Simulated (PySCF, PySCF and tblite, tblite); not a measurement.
# C7H15O−: conformers and averaged spectra, part 4 of 4

PySCF and tblite. Atoms count from 0.

## 11. Boltzmann average: properties at CAM-B3LYP/6-31G*

What the job is given:

```
{"job": {"study": "conf", "smiles": "CC(C)[C@@H](C)[C@H](C)[O-]", "search": {"seed": 6405, "n_embed": 90, "ff_keep": 18, "window": 3.0, "nmax": 10, "temps": [220, 260, 298.15, 340, 380], "t_ref": 298.15, "order": 0.002}, "level": {"nmr": {"xc": "CAM-B3LYP", "basis": "6-31G*"}}, "kind": "conf"}, "charge": -1, "multiplicity": 1}
C     -1.555603     0.894449    -1.325358
C     -1.268613     0.407440     0.092196
C     -1.827640    -1.003132     0.251190
C      0.250302     0.446270     0.335713
C      0.551574     0.395876     1.831993
C      1.040065    -0.702379    -0.463890
C      2.516494    -0.178301    -0.621748
O      0.511807    -1.085326    -1.598937
H     -2.611643     0.787963    -1.579146
H     -0.941442     0.266824    -1.976420
H     -1.270719     1.940073    -1.447207
H     -1.762286     1.077319     0.822221
H     -2.901652    -1.020679     0.055603
H     -1.653270    -1.391781     1.253365
H     -1.311761    -1.627198    -0.475883
H      0.608532     1.411755    -0.046728
H      0.021169     1.190152     2.366841
H      0.245888    -0.560801     2.253104
H      1.617228     0.517048     2.020432
H      1.126859    -1.557652     0.298998
H      2.965268     0.116974     0.328664
H      2.524332     0.672432    -1.302264
H      3.120359    -0.970343    -1.062659
```

The log of the run:

```text
conformer  sym    E(xTB)   E(DFT)   G(298.15 K)  weight  dipole/D
    1     C1      0.000    0.431    0.368   0.3304    5.497
    2     C1      0.782    2.101    1.614   0.0404    5.908
    3     C1      0.620    0.000    0.000   0.6148    4.526
    4     C1      1.123    3.141    3.268   0.0025    5.797
    5     C1      1.290    2.414    2.374   0.0112    5.654
    6     C1      2.170    4.106    3.996   0.0007    7.430

mean shielding (ppm) by class
class atoms           220 K      260 K   298.15 K      340 K      380 K
  0 C  0            171.296    171.663    171.954     172.22    172.428
  1 C  1            158.916    159.422     159.85    160.266    160.615
  2 C  2             175.75     175.32    174.966    174.628    174.347
  3 C  3             147.94    147.846    147.725    147.568    147.405
  4 C  4            174.755    175.129    175.437    175.731    175.975
  5 C  5            112.214     112.21    112.199     112.18     112.16
  6 C  6            161.291    161.334     161.37    161.408    161.442
  7 O  7            256.101    256.183    256.107    255.901    255.628
  8 H  8,9,10         30.56     30.578     30.602     30.633     30.666
  9 H  11             30.74     30.678     30.617     30.549     30.487
 10 H  12,13,14      31.048     31.094     31.129     31.159     31.181
 11 H  15            31.601     31.612     31.623     31.637      31.65
 12 H  16,17,18      31.685     31.674     31.667     31.663     31.661
 13 H  19            26.613     26.611     26.612     26.615     26.618
 14 H  20,21,22      31.703     31.698     31.695     31.693     31.692
```

Run time: 14 min. Hardware: 1 thread of Intel Xeon at 2.50GHz, shared host. This counts the runs that the step sums up.

The search (ETKDG and KDG, MMFF94s, GFN2-xTB) embedded 90 structures, kept 10 distinct ones after the force field and 7 after xTB; 6 were carried on (window 3.0 kcal/mol at the search's own energies). Energies: CAM-B3LYP/6-31G* with D3(BJ).

The conformers at 298 K:

| no. | group | mirror pair | ΔE xTB | ΔE DFT | ΔG | weight (%) | C0–C1–C3–C4 (°) | C1–C3–C5–O7 (°) | A, B, C (GHz) |
| --- | --- | --- | --- | --- | --- | --- | --- | --- | --- |
| 1 | C1 | no | 0.00 | 0.43 | 0.37 | 33.0 | -57 | -64 | 2.65, 1.44, 1.37 |
| 2 | C1 | no | 0.78 | 2.10 | 1.61 | 4.0 | -46 | 43 | 2.83, 1.36, 1.19 |
| 3 | C1 | no | 0.62 | 0.00 | 0.00 | 61.5 | 162 | 30 | 2.47, 1.65, 1.31 |
| 4 | C1 | no | 1.12 | 3.14 | 3.27 | 0.2 | 44 | 59 | 2.84, 1.52, 1.06 |
| 5 | C1 | no | 1.29 | 2.41 | 2.37 | 1.1 | 45 | 34 | 2.77, 1.52, 1.10 |
| 6 | C1 | no | 2.17 | 4.11 | 4.00 | 0.1 | 57 | -177 | 2.87, 1.39, 1.15 |

Energies in kcal/mol. ΔG holds xTB vibrations and rotation, symmetry numbers and mirror pairs.

Weights (%) by temperature:

| no. | 220 K | 260 K | 298 K | 340 K | 380 K |
| --- | --- | --- | --- | --- | --- |
| 3 | 70.4 | 65.5 | 61.5 | 57.5 | 54.2 |
| 1 | 27.9 | 31.1 | 33.0 | 34.4 | 35.0 |
| 2 | 1.4 | 2.6 | 4.0 | 5.8 | 7.5 |
| 5 | 0.3 | 0.7 | 1.1 | 1.7 | 2.3 |
| 4 | 0.0 | 0.1 | 0.2 | 0.4 | 0.7 |
| 6 | 0.0 | 0.0 | 0.1 | 0.2 | 0.3 |

Other ways of weighting, at the same temperature:

| scheme | 3 | 1 | 2 | 5 | 4 | 6 |
| --- | --- | --- | --- | --- | --- | --- |
| DFT free energy | 61 | 33 | 4 | 1 | 0 | 0 |
| DFT energy, symmetry counted | 65 | 31 | 2 | 1 | 0 | 0 |
| DFT energy alone | 65 | 31 | 2 | 1 | 0 | 0 |
| xTB energy, symmetry counted | 18 | 52 | 14 | 6 | 8 | 1 |
| xTB free energy | 15 | 47 | 26 | 5 | 5 | 1 |
| lowest conformer only | 100 | 0 | 0 | 0 | 0 | 0 |
| equal weights | 17 | 17 | 17 | 17 | 17 | 17 |
| conformers found from three starts alone | 65 | 35 | 0 | 0 | 0 | 0 |

Shifts against references run at the same level (¹⁷O H2O 327.3, ¹³C TMS 195.1, ¹H TMS 32.47 ppm of shielding), by class of atoms, at 298 K:

| atoms | environment | no. 3 | no. 1 | no. 2 | average |
| --- | --- | --- | --- | --- | --- |
| C5 | sp3 CH bonded to O | 82.9 | 82.6 | 83.1 | 82.9 |
| C3 | sp3 CH | 47.1 | 46.7 | 54.3 | 47.3 |
| C1 | sp3 CH | 39.1 | 29.2 | 24.7 | 35.2 |
| C6 | methyl carbon | 34.0 | 33.1 | 33.2 | 33.7 |
| C0 | methyl carbon | 26.1 | 18.0 | 17.2 | 23.1 |
| C2 | methyl carbon | 16.6 | 25.8 | 25.6 | 20.1 |
| C4 | methyl carbon | 22.6 | 14.7 | 13.6 | 19.6 |
| H19 | hydrogen on an sp3 CH bonded to O | 5.81 | 5.96 | 5.59 | 5.85 |
| H8, H9, H10 | hydrogen on a methyl carbon | 1.91 | 1.98 | 0.66 | 1.86 |
| H11 | hydrogen on an sp3 CH | 1.50 | 2.14 | 4.75 | 1.85 |
| H12, H13, H14 | hydrogen on a methyl carbon | 1.74 | 0.64 | 0.67 | 1.34 |
| H15 | hydrogen on an sp3 CH | 0.89 | 0.82 | 0.40 | 0.84 |
| H16, H17, H18 | hydrogen on a methyl carbon | 0.67 | 1.06 | 0.63 | 0.80 |
| H20, H21, H22 | hydrogen on a methyl carbon | 0.72 | 0.87 | 0.72 | 0.77 |
| O7 | oxygen bonded to C | 73.7 | 64.1 | 87.2 | 71.2 |

Effective distances for nuclear Overhauser effects, ⟨r⁻⁶⟩^(−1/6) over all pairs of two classes (Å): H11···H15 2.52; H19···H20 2.59; H8···H11 2.60; H11···H12 2.60; H15···H16 2.60; H15···H19 2.70; H16···H19 2.70; H15···H20 2.71.

## 12. What came out

What follows sums up all 4 parts.

| quantity | value |
| --- | --- |
| conformers | 6; the first in weight is no. 3 (C1), 61 % at 298 K |
| averaged ¹³C shifts (CAM-B3LYP/6-31G*) | 82.9, 47.3, 35.2, 33.7, 23.1, 20.1, 19.6 ppm |
| averaged ¹H shifts (CAM-B3LYP/6-31G*) | 5.85, 1.86, 1.85, 1.34, 0.84, 0.80, 0.77 ppm |

**Reading.** At 298 K conformer 3 holds 61 % of the ensemble (70 % at 220 K, 54 % at 380 K). xTB puts no. 1 lowest, DFT no. 3. Among conformers over 5 %, H12, H13, H14 differ by 1.10 ppm, while the average moves by 0.13 ppm from 220 to 380 K.
